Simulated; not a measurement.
# W3Au: a trial structure relaxed, part 2 of 3

Where does W3Au go from the start given, ReO3 type (Pm-3m, No. 221)?

DFT PBE, scalar-relativistic, plane waves, PAW. The steps go on from the part before.

## Step 4: Relaxing cell and atoms (candidate A)

Input file input.yaml:

```yaml
crystal:
  lattice:
    - [4.8943420036, 0.0, 0.0]
    - [0.0, 4.8943420036, 0.0]
    - [0.0, 0.0, 4.8943420036]
  atoms:
    - { symbol: W, position: [0.5, 0.0, 0.0] }
    - { symbol: W, position: [0.0, 0.5, 0.0] }
    - { symbol: W, position: [0.0, 0.0, 0.5] }
    - { symbol: Au, position: [0.0, 0.0, 0.0] }
basis:
  ecutwfc: 420
kpoints:
  mp_grid: { grid: [10, 10, 10] }
hamiltonian:
  xc: pbe
scf:
  occupations: { method: gaussian, width: 0.1 }
output:
  forces: true
  stress: true
  eigenvalues: true
relax:
  adjacent_minimum: "off"
  f_tol: 0.01
  max_steps: 80
  cell: { stress_tol: 0.05 }
```

Launch:

```sh
$ dft run input.yaml --threads 1 --pin off --max-ram 2560MiB --backend cpu --events-out ev --progress --plain --runs-dir out
```

Output, cut to the lines that bear on the results:

```text
Warning: RAYON_NUM_THREADS=1 ignored (pool sized by the plan → 1); use --threads N
[...]
Pseudopotentials: kind: paw
Pseudopotential: W, paw, valence charge 14, recommended cutoff 420 eV (normal), W.paw
Pseudopotential: Au, paw, valence charge 19, recommended cutoff 420 eV (normal), Au.paw
Functional definition: PBE
[...]
Crystal: 4 atoms, lattice volume = 117.242 Å³
[...]
  cell:  # Å, volume = 117.4912 Å³
    - [4.897808874666994, 1.2197556314452493e-33, 0.0]
    - [1.2197556314452493e-33, 4.897808874666994, 0.0]
    - [0.0, 0.0, 4.897808874666994]
  atoms:
    - { symbol: W, position: [0.5, -3.634960005725386e-49, 6.710387777040407e-48] }
    - { symbol: W, position: [-1.9008702618175695e-47, 0.5, -5.219190493253649e-48] }
    - { symbol: W, position: [4.84639117230696e-48, 1.0065581665560612e-47, 0.5] }
    - { symbol: Au, position: [-2.6095952466268252e-48, -6.337588456093717e-48, 7.455986418933784e-49] }
```

It took 26 s on 1 thread of Intel Xeon 6975P-C (Granite Rapids), shared host; peak memory 0.52 GiB.

The steps of the relaxation:

```
step  energy from step 1 (eV/cell)  largest force component (eV/Å)  pressure (GPa)  volume (Å³)
   1                        0.0000                          0.0000            0.23       117.24
   2                        0.0001                          0.0000           -0.23       117.77
   3                       -0.0001                          0.0000            0.01       117.49
   4                       -0.0002                          0.0000            0.01       117.49
```

Step 1 is the start. Step 4 repeats the geometry before it on a plane-wave basis chosen anew for that cell, so its energy need not be comparable with the rows above. Step 2 was tried and not accepted.

|  | before | after | change |
| --- | --- | --- | --- |
| a (Å) | 4.894 | 4.898 | +0.1 % |
| b (Å) | 4.894 | 4.898 | +0.1 % |
| c (Å) | 4.894 | 4.898 | +0.1 % |
| volume (Å³/atom) | 29.31 | 29.37 | +0.2 % |
| shortest distance (Å) | 2.447 | 2.449 | +0.1 % |
| space group (0.01 Å) | Pm-3m | Pm-3m | same |

The run keeps the 48 symmetry operations of the start, so it could not have lowered the symmetry.

## Step 5: Stability test: the unmoved cell on a coarse mesh (candidate A)

Input file input.yaml:

```yaml
crystal:
  lattice:
    - [4.8978088747, 0.0, 0.0]
    - [0.0, 4.8978088747, 0.0]
    - [0.0, 0.0, 9.7956177493]
  atoms:
    - { symbol: W, position: [0.5, 0.0, 0.0] }
    - { symbol: W, position: [0.5, 0.0, 0.5] }
    - { symbol: W, position: [1.0, 0.5, 0.5] }
    - { symbol: W, position: [1.0, 0.5, 0.0] }
    - { symbol: W, position: [0.0, 0.0, 0.25] }
    - { symbol: W, position: [0.0, 0.0, 0.75] }
    - { symbol: Au, position: [0.0, 0.0, 0.0] }
    - { symbol: Au, position: [0.0, 0.0, 0.5] }
basis:
  ecutwfc: 420
kpoints:
  mp_grid: { grid: [6, 6, 4] }
hamiltonian:
  xc: pbe
scf:
  occupations: { method: gaussian, width: 0.1 }
output:
  forces: true
  stress: true
  eigenvalues: true
```

Launch:

```sh
$ dft run input.yaml --threads 1 --pin off --max-ram 2560MiB --backend cpu --events-out ev --progress --plain --runs-dir out
```

Output, cut to the lines that bear on the results:

```text
[...]
SCF converged after 9 iterations
Free energy (F): -88576.319105 eV
[...]
E sigma→0 (E₀):  -88576.252749 eV
Entropy (-TS):   -0.132712 eV (-16.589 meV/atom)
Fermi energy:    10.460095 eV
[...]
--- Forces (eV/Å), atoms counted from 1 ---
  atom   1  W      0.00000000     0.00000000     0.00000000
  atom   2  W      0.00000000     0.00000000    -0.00000000
  atom   3  W      0.00000000     0.00000000    -0.00000000
[...]
  atom   5  W      0.00000000     0.00000000     0.00000000
  atom   6  W      0.00000000     0.00000000     0.00000000
  atom   7  Au     0.00000000    -0.00000000     0.00000000
  atom   8  Au     0.00000000    -0.00000000    -0.00000000
[...]
--- Stress (GPa, compression-positive) ---
        0.044020       0.000000       0.000000
        0.000000       0.044020       0.000000
        0.000000       0.000000       0.099683
  P = ⅓ Tr σ = 0.0626 GPa (0.626 kbar)
--- Band table (eV; the first three rows and the last of 30) ---
[...]
```

It took 13 s on 1 thread of Intel Xeon 6975P-C (Granite Rapids), shared host; peak memory 0.7 GiB.

The cell is 2 times the relaxed one, so that distortions of longer period can show.

[end of part 2 of 3]
